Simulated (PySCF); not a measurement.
# GeCl4: core binding energies at several levels of theory

How much do the core binding energies of GeCl4 (`[Cl][Ge]([Cl])([Cl])[Cl]`) depend on the level of theory, and what does each level cost?

The runs use PySCF 2.14.0, with density-fitted response routines of our own; the level of theory stands in each step. All values are computed, except where a source is named. Atoms are numbered from 0 throughout.

### 1 Starting geometry

5 atoms, charge 0, multiplicity 1; geometry from: GFN2-xTB. The atoms were then displaced at random by about 0.01 Å, so the start is not that level's minimum.

Bonds of the start (Å): Cl0–Ge1 2.12, Ge1–Cl2 2.14, Ge1–Cl3 2.15, Ge1–Cl4 2.12.

### 2 Optimising the geometry at PBE0-D3(BJ)/def2-SVP

What the job is given:

```
{"job": {"xc": "PBE0", "basis": "def2-SVP", "d3": "d3bj", "grid": 1, "shake": 0.01, "kind": "geom"}, "charge": 0, "multiplicity": 1}
Cl     1.034410     1.254340    -1.365200
Ge    -0.003910    -0.003940    -0.005420
Cl    -1.390370    -1.233420    -1.074760
Cl     1.453320    -1.222480     1.000310
Cl    -1.059890     1.171520     1.407180
```

The run is started by

```bash
OMP_NUM_THREADS=1 python probes_run.py task.json out
```

The driver reads the jobs from task.json and runs them one after another.

What it wrote:

```text
step   0  E = -3916.28222697  max force = 0.007645
step   1  E = -3916.27925292  max force = 0.028003
step   2  E = -3916.28215781  max force = 0.007576
step   3  E = -3916.28255338  max force = 0.000948
step   4  E = -3916.28256917  max force = 0.000519
step   5  E = -3916.28256966  max force = 0.000296
optimisation converged
```

Run time: 51 s. Hardware: 1 thread of Arm Neoverse N1, shared host; peak memory 0.43 GiB.

Relaxation path: (the energy doesn't fall at every step)

```
step  energy from step 0 (eV)  largest force component (eV/Å)
   0                   0.0000                          0.3931
   1                   0.0809                          1.4400
   2                   0.0019                          0.3896
   3                  -0.0089                          0.0487
   4                  -0.0093                          0.0267
   5                  -0.0093                          0.0152
```

Close pairs (by a distance rule), those that changed most:

```
   bond  before (Å)  after (Å)  change (Å)
Ge1–Cl3       2.149      2.124      -0.026
Ge1–Cl2       2.139      2.123      -0.016
Ge1–Cl4       2.119      2.125      +0.005
Cl0–Ge1       2.124      2.125      +0.001
```

The next job starts from the end point, and lists it.

```
                         at the end point                value
  point group (found at 0.08 Å tolerance)                   Td
rotational constants (GHz, main isotopes)  1.209, 1.201, 1.194
                        dipole moment (D)                 0.02
```

### 3 Core-electron binding energies: SCAN, X2C

What the job is given:

```
{"job": {"kind": "xps"}, "charge": 0, "multiplicity": 1}
Cl     2.118623    -0.048780    -0.233341
Ge     0.006481    -0.004585    -0.006194
Cl    -0.875105     1.027008    -1.638912
Cl    -0.740971    -1.991982     0.030012
Cl    -0.478972     0.983772     1.810992
```

With the program's defaults for keys left out, this is: delta-SCF UKS SCAN, pcX-2 on the ionised atom, pcseg-1 elsewhere, spin-free X2C.

What it wrote:

```text
ground state, core basis on atom 0 (Cl), 141 functions
  cycle   1  E = -3940.20543876  |g| = 5.18e-01
  cycle   2  E = -3940.06300818  |g| = 8.87e-01
  cycle   3  E = -3940.27833271  |g| = 8.26e-02
  cycle   4  E = -3940.28004951  |g| = 2.41e-02
  cycle   5  E = -3940.28018903  |g| = 4.92e-03
  cycle   6  E = -3940.28019673  |g| = 3.40e-03
  cycle   7  E = -3940.28019209  |g| = 4.26e-04
  E(ground) = -3940.41070101 Eh
hole in Cl 1s of atom 0
  cycle   1  E = -3835.04318764  |g| = 5.47e+00
  cycle   2  E = -3835.42091535  |g| = 2.20e+00
  cycle   3  E = -3835.82341311  |g| = 9.12e-01
  cycle   4  E = -3836.19257926  |g| = 4.17e-01
  cycle   5  E = -3836.28406211  |g| = 1.72e-01
  cycle   6  E = -3836.29976620  |g| = 3.65e-02
  cycle   7  E = -3836.30035103  |g| = 1.09e-02
  cycle   8  E = -3836.30041168  |g| = 1.99e-03
  cycle   9  E = -3836.30041413  |g| = 4.64e-04
  E(ion) = -3836.43718919 Eh   <S^2> = 0.7522   hole on atom = 1.000   binding energy = 2829.263 eV
hole in Cl 2p of atom 0
  cycle   1  E = -3932.17938750  |g| = 1.71e+00
  cycle   2  E = -3932.07733698  |g| = 1.33e+00
  cycle   3  E = -3932.53662981  |g| = 4.23e-01
  cycle   4  E = -3932.63129748  |g| = 2.10e-01
  cycle   5  E = -3932.65503097  |g| = 5.42e-02
  cycle   6  E = -3932.65655945  |g| = 1.00e-02
  cycle   7  E = -3932.65660716  |g| = 2.74e-03
  cycle   8  E = -3932.65660925  |g| = 5.54e-04
  cycle   9  E = -3932.65660940  |g| = 2.41e-04
  E(ion) = -3932.79392175 Eh   <S^2> = 0.7523   hole on atom = 1.001   binding energy = 207.263 eV
  2p3/2 = 206.670 eV   2p1/2 = 208.324 eV
```

Wall time 9.2 s (1 thread of Arm Neoverse N1, shared host); peak memory 0.33 GiB.

The holes in one table. −ε is the ground-state orbital energy:

```
       hole          stands for            environment  ΔSCF (eV; 2p as the shell's mean)  −ε (eV)   ⟨S²⟩
Cl1s on Cl0  Cl0, Cl2, Cl3, Cl4  chlorine bonded to Ge                            2829.26   2764.6  0.752
Cl2p on Cl0  Cl0, Cl2, Cl3, Cl4  chlorine bonded to Ge                             207.22    194.4  0.752
```

Each hole run stands for the others of its class of like atoms.

With the spin-orbit splitting: Cl0 2p3/2 206.67, 2p1/2 208.32 eV. The table gives each 2p level as the mean over the whole 2p shell (two parts 2p3/2, one part 2p1/2), which differs a little from the single hole in the log.

### 4 X-ray photoelectron lines: r2SCAN, X2C

Settings changed since step 3:

```diff
@@ -1,2 +1,2 @@
-{"job": {"kind": "xps"}, "charge": 0, "multiplicity": 1}
+{"job": {"kind": "xps", "xc": "r2SCAN"}, "charge": 0, "multiplicity": 1}
 Cl     2.118623    -0.048780    -0.233341
```

Method: delta-SCF UKS r2SCAN, pcX-2 on the ionised atom, pcseg-1 elsewhere, spin-free X2C.

What it wrote:

```text
ground state, core basis on atom 0 (Cl), 141 functions
  cycle   1  E = -3939.91458801  |g| = 5.13e-01
  cycle   2  E = -3939.77473045  |g| = 8.67e-01
  cycle   3  E = -3939.98546318  |g| = 8.43e-02
  cycle   4  E = -3939.98723035  |g| = 2.04e-02
  cycle   5  E = -3939.98732699  |g| = 3.05e-03
  cycle   6  E = -3939.98733113  |g| = 1.59e-03
  cycle   7  E = -3939.98733487  |g| = 2.14e-04
  E(ground) = -3939.98340312 Eh
hole in Cl 1s of atom 0
  cycle   1  E = -3834.77968212  |g| = 5.47e+00
  cycle   2  E = -3835.11801644  |g| = 2.19e+00
  cycle   3  E = -3835.54800352  |g| = 9.29e-01
  cycle   4  E = -3835.92146217  |g| = 4.25e-01
  cycle   5  E = -3836.01762784  |g| = 1.78e-01
  cycle   6  E = -3836.03444562  |g| = 2.79e-02
  cycle   7  E = -3836.03482645  |g| = 8.46e-03
  cycle   8  E = -3836.03486136  |g| = 5.03e-04
  cycle   9  E = -3836.03486223  |g| = 2.20e-04
  E(ion) = -3836.02966966 Eh   <S^2> = 0.7516   hole on atom = 1.000   binding energy = 2828.725 eV
hole in Cl 2p of atom 0
  cycle   1  E = -3931.89527787  |g| = 1.66e+00
  cycle   2  E = -3931.77769062  |g| = 1.32e+00
  cycle   3  E = -3932.25864743  |g| = 4.11e-01
  cycle   4  E = -3932.34892654  |g| = 2.02e-01
  cycle   5  E = -3932.37118569  |g| = 5.44e-02
  cycle   6  E = -3932.37277036  |g| = 7.51e-03
  cycle   7  E = -3932.37279845  |g| = 1.64e-03
  cycle   8  E = -3932.37279757  |g| = 4.73e-04
  E(ion) = -3932.36818144 Eh   <S^2> = 0.7526   hole on atom = 1.001   binding energy = 207.221 eV
  2p3/2 = 206.534 eV   2p1/2 = 208.193 eV
```

Wall time 9 s (1 thread of Arm Neoverse N1, shared host); peak memory 0.33 GiB.

Binding energies by hole, beside the orbital energy of the ground state; the difference holds orbital relaxation and, for a density functional, its self-interaction error:

```
       hole          stands for            environment  ΔSCF (eV; 2p as the shell's mean)  −ε (eV)   ⟨S²⟩
Cl1s on Cl0  Cl0, Cl2, Cl3, Cl4  chlorine bonded to Ge                            2828.73   2763.9  0.752
Cl2p on Cl0  Cl0, Cl2, Cl3, Cl4  chlorine bonded to Ge                             207.09    194.2  0.753
```

Each hole run stands for the others of its class of like atoms.

With the spin-orbit splitting: Cl0 2p3/2 206.53, 2p1/2 208.19 eV. The table gives each 2p level as the mean over the whole 2p shell (two parts 2p3/2, one part 2p1/2), which differs a little from the single hole in the log.

### 5 Core holes by ΔSCF: B3LYP, X2C

Settings changed since step 4:

```diff
@@ -1,2 +1,2 @@
-{"job": {"kind": "xps", "xc": "r2SCAN"}, "charge": 0, "multiplicity": 1}
+{"job": {"kind": "xps", "xc": "B3LYP"}, "charge": 0, "multiplicity": 1}
 Cl     2.118623    -0.048780    -0.233341
```

With the program's defaults for keys left out, this is: delta-SCF UKS B3LYP, pcX-2 on the ionised atom, pcseg-1 elsewhere, spin-free X2C.

What it wrote:

```text
ground state, core basis on atom 0 (Cl), 141 functions
  cycle   1  E = -3940.13965247  |g| = 5.50e-01
  cycle   2  E = -3940.01731956  |g| = 8.73e-01
  cycle   3  E = -3940.23020514  |g| = 5.58e-02
  cycle   4  E = -3940.23089750  |g| = 1.47e-02
  cycle   5  E = -3940.23095344  |g| = 1.85e-03
  cycle   6  E = -3940.23095270  |g| = 5.19e-04
  cycle   7  E = -3940.23095200  |g| = 1.57e-04
  E(ground) = -3940.23355622 Eh
hole in Cl 1s of atom 0
  cycle   1  E = -3835.08729353  |g| = 5.52e+00
  cycle   2  E = -3835.61080952  |g| = 2.14e+00
  cycle   3  E = -3836.09360154  |g| = 7.29e-01
  cycle   4  E = -3836.28787228  |g| = 3.15e-01
  cycle   5  E = -3836.34207223  |g| = 1.11e-01
  cycle   6  E = -3836.34850244  |g| = 1.35e-02
  cycle   7  E = -3836.34859497  |g| = 4.24e-03
  cycle   8  E = -3836.34860235  |g| = 2.11e-04
  E(ion) = -3836.35127699 Eh   <S^2> = 0.7512   hole on atom = 1.000   binding energy = 2826.781 eV
hole in Cl 2p of atom 0
  cycle   1  E = -3932.15324313  |g| = 1.66e+00
  cycle   2  E = -3932.19093843  |g| = 1.23e+00
  cycle   3  E = -3932.58143252  |g| = 2.73e-01
  cycle   4  E = -3932.61501852  |g| = 1.52e-01
  cycle   5  E = -3932.62829556  |g| = 2.96e-02
  cycle   6  E = -3932.62874050  |g| = 3.82e-03
  cycle   7  E = -3932.62874798  |g| = 6.41e-04
  cycle   8  E = -3932.62874696  |g| = 1.62e-04
  E(ion) = -3932.63143725 Eh   <S^2> = 0.7526   hole on atom = 1.001   binding energy = 206.864 eV
  2p3/2 = 206.188 eV   2p1/2 = 207.841 eV
```

Wall time 20 s (1 thread of Arm Neoverse N1, shared host); peak memory 0.43 GiB.

The holes in one table. −ε is the ground-state orbital energy:

```
       hole          stands for            environment  ΔSCF (eV; 2p as the shell's mean)  −ε (eV)   ⟨S²⟩
Cl1s on Cl0  Cl0, Cl2, Cl3, Cl4  chlorine bonded to Ge                            2826.78   2773.0  0.751
Cl2p on Cl0  Cl0, Cl2, Cl3, Cl4  chlorine bonded to Ge                             206.74    197.1  0.753
```

Each hole run stands for the others of its class of like atoms.

With the spin-orbit splitting: Cl0 2p3/2 206.19, 2p1/2 207.84 eV. The table gives each 2p level as the mean over the whole 2p shell (two parts 2p3/2, one part 2p1/2), which differs a little from the single hole in the log.

### 6 Core holes by ΔSCF: PBE0, X2C

Settings changed since step 5:

```diff
@@ -1,2 +1,2 @@
-{"job": {"kind": "xps", "xc": "B3LYP"}, "charge": 0, "multiplicity": 1}
+{"job": {"kind": "xps", "xc": "PBE0"}, "charge": 0, "multiplicity": 1}
 Cl     2.118623    -0.048780    -0.233341
```

With the program's defaults for keys left out, this is: delta-SCF UKS PBE0, pcX-2 on the ionised atom, pcseg-1 elsewhere, spin-free X2C.

What it wrote:

```text
ground state, core basis on atom 0 (Cl), 141 functions
  cycle   1  E = -3939.16994638  |g| = 5.22e-01
  cycle   2  E = -3939.08429298  |g| = 7.74e-01
  cycle   3  E = -3939.25225110  |g| = 4.58e-02
  cycle   4  E = -3939.25270400  |g| = 1.17e-02
  cycle   5  E = -3939.25273729  |g| = 1.71e-03
  cycle   6  E = -3939.25274081  |g| = 4.45e-04
  E(ground) = -3939.25533192 Eh
hole in Cl 1s of atom 0
  cycle   1  E = -3834.12916020  |g| = 5.51e+00
  cycle   2  E = -3834.76525317  |g| = 2.01e+00
  cycle   3  E = -3835.21354032  |g| = 6.14e-01
  cycle   4  E = -3835.34895381  |g| = 2.63e-01
  cycle   5  E = -3835.38752492  |g| = 8.53e-02
  cycle   6  E = -3835.39125430  |g| = 9.46e-03
  cycle   7  E = -3835.39130443  |g| = 2.89e-03
  cycle   8  E = -3835.39130660  |g| = 1.83e-04
  E(ion) = -3835.39394779 Eh   <S^2> = 0.7513   hole on atom = 1.000   binding energy = 2826.212 eV
hole in Cl 2p of atom 0
  cycle   1  E = -3931.18005856  |g| = 1.66e+00
  cycle   2  E = -3931.29262700  |g| = 1.14e+00
  cycle   3  E = -3931.62218021  |g| = 2.30e-01
  cycle   4  E = -3931.64561686  |g| = 1.30e-01
  cycle   5  E = -3931.65542354  |g| = 2.41e-02
  cycle   6  E = -3931.65571882  |g| = 2.80e-03
  cycle   7  E = -3931.65572265  |g| = 5.66e-04
  cycle   8  E = -3931.65572344  |g| = 1.37e-04
  E(ion) = -3931.65836955 Eh   <S^2> = 0.7530   hole on atom = 1.001   binding energy = 206.724 eV
  2p3/2 = 206.052 eV   2p1/2 = 207.700 eV
```

Wall time 19 s (1 thread of Arm Neoverse N1, shared host); peak memory 0.46 GiB.

The holes in one table. −ε is the ground-state orbital energy:

```
       hole          stands for            environment  ΔSCF (eV; 2p as the shell's mean)  −ε (eV)   ⟨S²⟩
Cl1s on Cl0  Cl0, Cl2, Cl3, Cl4  chlorine bonded to Ge                            2826.21   2778.1  0.751
Cl2p on Cl0  Cl0, Cl2, Cl3, Cl4  chlorine bonded to Ge                             206.60    198.5  0.753
```

Each hole run stands for the others of its class of like atoms.

With the spin-orbit splitting: Cl0 2p3/2 206.05, 2p1/2 207.70 eV. The table gives each 2p level as the mean over the whole 2p shell (two parts 2p3/2, one part 2p1/2), which differs a little from the single hole in the log.

### 7 Core holes by ΔSCF: PBE, X2C

Settings changed since step 6:

```diff
@@ -1,2 +1,2 @@
-{"job": {"kind": "xps", "xc": "PBE0"}, "charge": 0, "multiplicity": 1}
+{"job": {"kind": "xps", "xc": "PBE"}, "charge": 0, "multiplicity": 1}
 Cl     2.118623    -0.048780    -0.233341
```

Method: delta-SCF UKS PBE, pcX-2 on the ionised atom, pcseg-1 elsewhere, spin-free X2C.

What it wrote:

```text
ground state, core basis on atom 0 (Cl), 141 functions
  cycle   1  E = -3938.99543595  |g| = 5.36e-01
  cycle   2  E = -3938.78621561  |g| = 1.02e+00
  cycle   3  E = -3939.07696313  |g| = 1.01e-01
  cycle   4  E = -3939.07950522  |g| = 2.41e-02
  cycle   5  E = -3939.07964633  |g| = 3.87e-03
  cycle   6  E = -3939.07965262  |g| = 2.44e-03
  cycle   7  E = -3939.07965522  |g| = 3.13e-04
  E(ground) = -3939.08315872 Eh
hole in Cl 1s of atom 0
  cycle   1  E = -3834.00400292  |g| = 5.56e+00
  cycle   2  E = -3834.07297456  |g| = 2.46e+00
  cycle   3  E = -3834.47758804  |g| = 1.19e+00
  cycle   4  E = -3835.13007012  |g| = 4.82e-01
  cycle   5  E = -3835.24090253  |g| = 2.49e-01
  cycle   6  E = -3835.27469883  |g| = 4.79e-02
  cycle   7  E = -3835.27584324  |g| = 1.37e-02
  cycle   8  E = -3835.27593561  |g| = 8.58e-04
  cycle   9  E = -3835.27593544  |g| = 4.09e-04
  E(ion) = -3835.27952080 Eh   <S^2> = 0.7510   hole on atom = 1.000   binding energy = 2824.641 eV
hole in Cl 2p of atom 0
  cycle   1  E = -3931.02195730  |g| = 1.67e+00
  cycle   2  E = -3930.69827650  |g| = 1.51e+00
  cycle   3  E = -3931.33379957  |g| = 4.96e-01
  cycle   4  E = -3931.46636519  |g| = 2.46e-01
  cycle   5  E = -3931.49893373  |g| = 7.18e-02
  cycle   6  E = -3931.50169257  |g| = 1.13e-02
  cycle   7  E = -3931.50175555  |g| = 2.32e-03
  cycle   8  E = -3931.50175894  |g| = 7.26e-04
  cycle   9  E = -3931.50175828  |g| = 2.43e-04
  E(ion) = -3931.50535640 Eh   <S^2> = 0.7518   hole on atom = 1.001   binding energy = 206.203 eV
  2p3/2 = 205.495 eV   2p1/2 = 207.160 eV
```

Wall time 6.5 s (1 thread of Arm Neoverse N1, shared host); peak memory 0.35 GiB.

The holes in one table. −ε is the ground-state orbital energy:

```
       hole          stands for            environment  ΔSCF (eV; 2p as the shell's mean)  −ε (eV)   ⟨S²⟩
Cl1s on Cl0  Cl0, Cl2, Cl3, Cl4  chlorine bonded to Ge                            2824.64   2749.3  0.751
Cl2p on Cl0  Cl0, Cl2, Cl3, Cl4  chlorine bonded to Ge                             206.05    191.1  0.752
```

Each hole run stands for the others of its class of like atoms.

With the spin-orbit splitting: Cl0 2p3/2 205.50, 2p1/2 207.16 eV. The table gives each 2p level as the mean over the whole 2p shell (two parts 2p3/2, one part 2p1/2), which differs a little from the single hole in the log.

### 8 Core holes by ΔSCF: TPSS, X2C

Settings changed since step 7:

```diff
@@ -1,2 +1,2 @@
-{"job": {"kind": "xps", "xc": "PBE"}, "charge": 0, "multiplicity": 1}
+{"job": {"kind": "xps", "xc": "TPSS"}, "charge": 0, "multiplicity": 1}
 Cl     2.118623    -0.048780    -0.233341
```

With the program's defaults for keys left out, this is: delta-SCF UKS TPSS, pcX-2 on the ionised atom, pcseg-1 elsewhere, spin-free X2C.

What it wrote:

```text
ground state, core basis on atom 0 (Cl), 141 functions
  cycle   1  E = -3940.08252594  |g| = 5.69e-01
  cycle   2  E = -3939.88164260  |g| = 1.01e+00
  cycle   3  E = -3940.16815517  |g| = 1.06e-01
  cycle   4  E = -3940.17092154  |g| = 3.14e-02
  cycle   5  E = -3940.17116782  |g| = 4.06e-03
  cycle   6  E = -3940.17116641  |g| = 2.15e-03
  cycle   7  E = -3940.17116583  |g| = 3.04e-04
  E(ground) = -3940.17628938 Eh
hole in Cl 1s of atom 0
  cycle   1  E = -3834.99809621  |g| = 5.54e+00
  cycle   2  E = -3835.20956290  |g| = 2.35e+00
  cycle   3  E = -3835.62130593  |g| = 1.07e+00
  cycle   4  E = -3836.12303276  |g| = 4.79e-01
  cycle   5  E = -3836.23999382  |g| = 2.21e-01
  cycle   6  E = -3836.26616848  |g| = 3.95e-02
  cycle   7  E = -3836.26694302  |g| = 1.14e-02
  cycle   8  E = -3836.26700244  |g| = 6.87e-04
  cycle   9  E = -3836.26700524  |g| = 3.07e-04
  E(ion) = -3836.27218100 Eh   <S^2> = 0.7511   hole on atom = 1.000   binding energy = 2827.375 eV
hole in Cl 2p of atom 0
  cycle   1  E = -3932.11481413  |g| = 1.67e+00
  cycle   2  E = -3931.89832790  |g| = 1.42e+00
  cycle   3  E = -3932.44884093  |g| = 4.61e-01
  cycle   4  E = -3932.56532980  |g| = 2.20e-01
  cycle   5  E = -3932.59139981  |g| = 6.35e-02
  cycle   6  E = -3932.59357985  |g| = 9.14e-03
  cycle   7  E = -3932.59362103  |g| = 1.89e-03
  cycle   8  E = -3932.59361911  |g| = 5.62e-04
  cycle   9  E = -3932.59362144  |g| = 1.59e-04
  E(ion) = -3932.59880373 Eh   <S^2> = 0.7519   hole on atom = 1.001   binding energy = 206.194 eV
  2p3/2 = 205.492 eV   2p1/2 = 207.153 eV
```

Wall time 9.5 s (1 thread of Arm Neoverse N1, shared host); peak memory 0.35 GiB.

Binding energies by hole, beside the orbital energy of the ground state; the difference holds orbital relaxation and, for a density functional, its self-interaction error:

```
       hole          stands for            environment  ΔSCF (eV; 2p as the shell's mean)  −ε (eV)   ⟨S²⟩
Cl1s on Cl0  Cl0, Cl2, Cl3, Cl4  chlorine bonded to Ge                            2827.37   2758.2  0.751
Cl2p on Cl0  Cl0, Cl2, Cl3, Cl4  chlorine bonded to Ge                             206.05    191.8  0.752
```

Each hole run stands for the others of its class of like atoms.

With the spin-orbit splitting: Cl0 2p3/2 205.49, 2p1/2 207.15 eV. The table gives each 2p level as the mean over the whole 2p shell (two parts 2p3/2, one part 2p1/2), which differs a little from the single hole in the log.

### 9 X-ray photoelectron lines: HF, X2C

Settings changed since step 8:

```diff
@@ -1,2 +1,2 @@
-{"job": {"kind": "xps", "xc": "TPSS"}, "charge": 0, "multiplicity": 1}
+{"job": {"kind": "xps", "xc": "HF"}, "charge": 0, "multiplicity": 1}
 Cl     2.118623    -0.048780    -0.233341
```

With the program's defaults for keys left out, this is: delta-SCF UKS HF, pcX-2 on the ionised atom, pcseg-1 elsewhere, spin-free X2C.

What it wrote:

```text
ground state, core basis on atom 0 (Cl), 141 functions
  cycle   1  E = -3935.49211825  |g| = 5.60e-01
  cycle   2  E = -3935.55744237  |g| = 3.59e-01
  cycle   3  E = -3935.59260537  |g| = 2.87e-02
  cycle   4  E = -3935.59312495  |g| = 7.37e-03
  cycle   5  E = -3935.59316372  |g| = 1.64e-03
  cycle   6  E = -3935.59316555  |g| = 4.10e-04
  E(ground) = -3935.59316555 Eh
hole in Cl 1s of atom 0
  cycle   1  E = -3830.34651197  |g| = 5.42e+00
  cycle   2  E = -3831.45083528  |g| = 1.16e+00
  cycle   3  E = -3831.57455099  |g| = 1.11e-01
  cycle   4  E = -3831.57715881  |g| = 1.76e-02
  cycle   5  E = -3831.57731055  |g| = 5.66e-03
  cycle   6  E = -3831.57733593  |g| = 2.07e-03
  cycle   7  E = -3831.57734117  |g| = 6.34e-04
  cycle   8  E = -3831.57734192  |g| = 2.10e-04
  E(ion) = -3831.57734192 Eh   <S^2> = 0.7528   hole on atom = 1.000   binding energy = 2830.415 eV
hole in Cl 2p of atom 0
  cycle   1  E = -3927.52831424  |g| = 1.63e+00
  cycle   2  E = -3927.93660828  |g| = 5.71e-01
  cycle   3  E = -3927.98989871  |g| = 3.30e-02
  cycle   4  E = -3927.99056520  |g| = 1.48e-02
  cycle   5  E = -3927.99072719  |g| = 6.30e-03
  cycle   6  E = -3927.99078031  |g| = 2.42e-03
  cycle   7  E = -3927.99079063  |g| = 8.44e-04
  cycle   8  E = -3927.99079220  |g| = 3.76e-04
  E(ion) = -3927.99079220 Eh   <S^2> = 0.7600   hole on atom = 1.001   binding energy = 206.871 eV
  2p3/2 = 206.312 eV   2p1/2 = 207.918 eV
```

Wall time 15 s (1 thread of Arm Neoverse N1, shared host); peak memory 0.42 GiB.

The holes in one table. −ε is the ground-state orbital energy:

```
       hole          stands for            environment  ΔSCF (eV; 2p as the shell's mean)  −ε (eV)   ⟨S²⟩
Cl1s on Cl0  Cl0, Cl2, Cl3, Cl4  chlorine bonded to Ge                            2830.41   2863.9  0.753
Cl2p on Cl0  Cl0, Cl2, Cl3, Cl4  chlorine bonded to Ge                             206.85    219.4  0.760
```

Each hole run stands for the others of its class of like atoms.

With the spin-orbit splitting: Cl0 2p3/2 206.31, 2p1/2 207.92 eV. The table gives each 2p level as the mean over the whole 2p shell (two parts 2p3/2, one part 2p1/2), which differs a little from the single hole in the log.

(Continued in part 2 of 2.)
